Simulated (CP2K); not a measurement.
# CH2BClOS (SMILES OB(Cl)C=S) at PM3

Aim: the energy change on altering one bond length of CH2BClOS at PM3, from 2 runs. 

Program for the calculation: CP2K 2026.2.

4 further runs of the same task are left out: 4 set aside as unsound or not needed.

## (1) The system as given

CH2BClOS: 7 atoms, total charge 0, spin state singlet. SMILES: `OB(Cl)C=S`. The coordinates come from a GFN2-xTB relaxation. This is one conformer, not always the lowest.

Bond lengths: O1–B2 1.331 Å, B2–Cl3 1.721 Å, B2–C4 1.578 Å, C4–S5 1.628 Å, O1–H6 0.963 Å, C4–H7 1.087 Å. Angles: O1–B2–Cl3 118.6°, O1–B2–C4 121.8°, Cl3–B2–C4 119.6°, B2–C4–S5 121.2°, B2–O1–H6 116.1°, B2–C4–H7 121.3°, S5–C4–H7 117.4°.

## (2) Energy and gradient at PM3

calc.inp reads:

```
&GLOBAL
 PROJECT_NAME calc
 RUN_TYPE ENERGY_FORCE
 PRINT_LEVEL MEDIUM
&END GLOBAL

&FORCE_EVAL
 METHOD QS
 &DFT
  ! Quickstep
  &QS
   METHOD PM3
   EPS_DEFAULT 1.0E-10
   &SE
    &COULOMB
     CUTOFF [angstrom] 50
     RC_RANGE [angstrom] 0
    &END COULOMB
    &EXCHANGE
     CUTOFF [angstrom] 50
     RC_RANGE [angstrom] 0
    &END EXCHANGE
   &END SE
  &END QS
  &POISSON
   PERIODIC NONE
   POISSON_SOLVER ANALYTIC
  &END POISSON
  &SCF
   SCF_GUESS ATOMIC
   EPS_SCF 1.0E-07
   MAX_SCF 50
   &OT
    MINIMIZER CG
    PRECONDITIONER FULL_ALL
   &END OT
   &OUTER_SCF
    EPS_SCF 1.0E-07
    MAX_SCF 5
   &END OUTER_SCF
  &END SCF
  ! extra output
  &PRINT
   &MOMENTS
    PERIODIC F
    REFERENCE COM
    MAX_MOMENT 1
   &END MOMENTS
   &MO_CUBES
    NLUMO 3
    NHOMO -1
    WRITE_CUBE F
   &END MO_CUBES
   &HIRSHFELD OFF
   &END HIRSHFELD
  &END PRINT
 &END DFT
 ! structure
 &SUBSYS
  ! vacuum box
  &CELL
   ABC 13.1 16 15.5
   PERIODIC NONE
  &END CELL
  &COORD
   O     -0.227750     0.002900     1.556010
   B      0.112720    -0.556180     0.397580
   Cl     0.630760    -2.197810     0.396370
   C      0.061160     0.245110    -0.960430
   S     -0.398730     1.806360    -1.002440
   H     -0.503480     0.924490     1.517120
   H      0.325320    -0.224870    -1.904210
  &END COORD
  &TOPOLOGY
   &CENTER_COORDINATES
   &END CENTER_COORDINATES
  &END TOPOLOGY
 &END SUBSYS
 &PRINT
  &FORCES ON
  &END FORCES
 &END PRINT
&END FORCE_EVAL
```

Command:

```bash
OMP_NUM_THREADS=1 cp2k.psmp calc.inp > calc.out
```

The program printed, shortened:

```text
CP2K| version string:                                       CP2K version 2026.2
[...]
 GLOBAL| Method name                                                        CP2K
[...]
 GLOBAL| Run type                                                   ENERGY_FORCE
[...]
                             - Atoms:                                          7
[...]
                             - Spherical basis functions:                     22
[...]
 Number of electrons:                                                         28
[...]
     1 OT CG       0.15E+00    0.0     0.26595585       -33.0040425473 -3.30E+01
[...]
     9 OT CG       0.40E+00    0.0     0.00000004       -36.9525223807 -1.28E-12
  *** SCF run converged in     9 steps ***
  Core-core repulsion energy [eV]:                           1696.84745107501863
  Core Hamiltonian energy [eV]:                             -1571.37442383579537
  Two-electron integral energy [eV]:                        -2262.00459641634052
  Electronic energy [eV]:                                   -2702.37672204396586
  Total energy [eV]:                                        -1005.52927096894689
  Atomic reference energy [eV]:                              1002.01022248096740
  Heat of formation [kcal/mol]:                               -81.15119240941732
[...]
 SE_DIPOLE| Moment [Debye]          0.30509769      -0.94278485       0.18442060
 SE_DIPOLE| Derivative [a.u.]       0.00000000       0.00000000       0.00000000
 *** WARNING in qs_scf_post_se.F:140 :: Printing of MO cube files not ***
 *** implemented for Semi-Empirical method.                           ***
 ENERGY| Total FORCE_EVAL ( QS ) energy [hartree]            -36.952522380690411
 FORCES| Atomic forces [hartree/bohr]
 FORCES|   Atom     x               y               z               |f|
 FORCES|      1 -2.68863591E-03  2.21489264E-03  1.37709839E-02   1.42047354E-02
 FORCES|      2  2.98584971E-03 -4.65823611E-03 -7.33555849E-03   9.18830128E-03
 FORCES|      3 -4.15085070E-03  1.25745120E-02  3.73140858E-04   1.32471562E-02
 FORCES|      4 -1.62771486E-02  5.32946201E-02 -1.16609595E-03   5.57370781E-02
 FORCES|      5  1.18129048E-02 -4.01616814E-02  2.41709120E-03   4.19326568E-02
 FORCES|      6  4.89436134E-03 -1.20065632E-02 -8.97770233E-03   1.57705888E-02
 FORCES|      7  3.42351935E-03 -1.12575440E-02  9.18140858E-04   1.18023627E-02
 FORCES| Sum     1.87350135E-16 -8.74300632E-16  2.49800181E-16
 FORCES| Total atomic force                                       9.28386664E-16
[...]
```

Run time: 0.82 s. Hardware: 1 thread of Arm Neoverse V1, shared host.

## (3) The distorted shape at the same level

mol.inp reads:

```
&GLOBAL
  PROJECT mol
  RUN_TYPE ENERGY_FORCE
  PRINT_LEVEL MEDIUM
&END GLOBAL

&FORCE_EVAL
  METHOD QUICKSTEP
  &DFT
    &QS
      METHOD PM3
      EPS_DEFAULT 1.0E-10
      &SE
        &COULOMB
          CUTOFF [angstrom] 50
          RC_RANGE [angstrom] 0
        &END COULOMB
        &EXCHANGE
          CUTOFF [angstrom] 50
          RC_RANGE [angstrom] 0
        &END EXCHANGE
      &END SE
    &END QS
    ! no periodic images
    &POISSON
      PERIODIC NONE
      POISSON_SOLVER ANALYTIC
    &END POISSON
    ! self-consistent field
    &SCF
      SCF_GUESS ATOMIC
      EPS_SCF 1.0E-07
      MAX_SCF 50
      &OT
        MINIMIZER CG
        PRECONDITIONER FULL_ALL
      &END OT
      &OUTER_SCF
        EPS_SCF 1.0E-07
        MAX_SCF 5
      &END OUTER_SCF
    &END SCF
    &PRINT
      &MOMENTS
        PERIODIC F
        REFERENCE COM
        MAX_MOMENT 1
      &END MOMENTS
      &MO_CUBES
        NLUMO 3
        NHOMO -1
        WRITE_CUBE F
      &END MO_CUBES
      &HIRSHFELD OFF
      &END HIRSHFELD
    &END PRINT
  &END DFT
  ! atoms, cell and kinds
  &SUBSYS
    &CELL
      ABC 13.1 16 15.4
      PERIODIC NONE
    &END CELL
    &COORD
      O     -0.201328    -0.044108     1.461612
      B      0.139142    -0.603188     0.303182
      Cl     0.657182    -2.244818     0.301972
      C      0.087582     0.198102    -1.054828
      S     -0.372308     1.759352    -1.096838
      H     -0.477058     0.877482     1.422722
      H      0.325320    -0.224870    -1.904210
    &END COORD
    &TOPOLOGY
      &CENTER_COORDINATES
      &END CENTER_COORDINATES
    &END TOPOLOGY
  &END SUBSYS
  ! extra output
  &PRINT
    &FORCES ON
    &END FORCES
  &END PRINT
&END FORCE_EVAL
```

Command:

```bash
OMP_NUM_THREADS=1 cp2k.psmp mol.inp > mol.out
```

The program printed, shortened:

```text
CP2K| version string:                                       CP2K version 2026.2
[...]
 GLOBAL| Method name                                                        CP2K
[...]
 GLOBAL| Run type                                                   ENERGY_FORCE
[...]
                             - Atoms:                                          7
[...]
                             - Spherical basis functions:                     22
[...]
 Number of electrons:                                                         28
[...]
     1 OT CG       0.15E+00    0.0     0.26776572       -32.9608392492 -3.30E+01
[...]
     7 OT CG       0.41E+00    0.0     0.00000003       -36.9427596603 -1.12E-12
  *** SCF run converged in     7 steps ***
  Core-core repulsion energy [eV]:                           1702.43564108763348
  Core Hamiltonian energy [eV]:                             -1571.59433049397285
  Two-electron integral energy [eV]:                        -2272.20984886228507
  Electronic energy [eV]:                                   -2707.69925492511493
  Total energy [eV]:                                        -1005.26361383748167
  Atomic reference energy [eV]:                              1002.01022248096740
  Heat of formation [kcal/mol]:                               -75.02499293699921
[...]
 SE_DIPOLE| Moment [Debye]          0.32805055      -0.98579605       0.10637906
 SE_DIPOLE| Derivative [a.u.]       0.00000000       0.00000000       0.00000000
[...]
 ENERGY| Total FORCE_EVAL ( QS ) energy [hartree]            -36.942759660320405
 FORCES| Atomic forces [hartree/bohr]
 FORCES|   Atom     x               y               z               |f|
 FORCES|      1 -2.66436237E-03  2.13461873E-03  1.37720263E-02   1.41888736E-02
 FORCES|      2  2.76606033E-03 -4.77045837E-03 -5.47108153E-03   7.76795314E-03
 FORCES|      3 -4.17704010E-03  1.26232329E-02  4.53341169E-04   1.33041043E-02
 FORCES|      4 -3.79998219E-02  9.21883495E-02  7.57728631E-02   1.25236596E-01
 FORCES|      5  1.08644735E-02 -3.74413420E-02  3.44845143E-03   3.91379955E-02
 FORCES|      6  4.89467957E-03 -1.20056347E-02 -8.98088720E-03   1.57717941E-02
 FORCES|      7  2.63160110E-02 -5.27287661E-02 -7.89947133E-02   9.85546546E-02
 FORCES| Sum    -5.27355937E-16 -5.27355937E-16 -3.60822483E-16
 FORCES| Total atomic force                                       8.28493471E-16
[...]
```

Wall time 0.78 s (1 thread of Arm Neoverse V1, shared host).

## (4) What came out

At PM3:

| quantity | value |
| --- | --- |
| first shape: total energy | -36.95252 Eh |
| first shape: dipole moment | 1.01 D |
| first shape: heat of formation at this unrelaxed shape | -81.2 kcal/mol |
| first shape: largest force on an atom | 2.866 eV/Å |
| distorted shape: total energy | -36.94276 Eh |
| distorted shape: dipole moment | 1.04 D |
| distorted shape: heat of formation at this unrelaxed shape | -75.0 kcal/mol |
| distorted shape: largest force on an atom | 6.440 eV/Å |
| energy change with the C4–H7 bond shortened from 1.087 to 0.978 Å | 0.266 eV |

**Reading.** With the C4–H7 bond shortened from 1.087 to 0.978 Å the energy rises by 0.27 eV (25.6 kJ/mol). The first shape isn't relaxed at this level, so the change isn't measured from a minimum. The largest force (first shape) is 2.87 eV/Å: the shape isn't a stationary point for this species at this level.
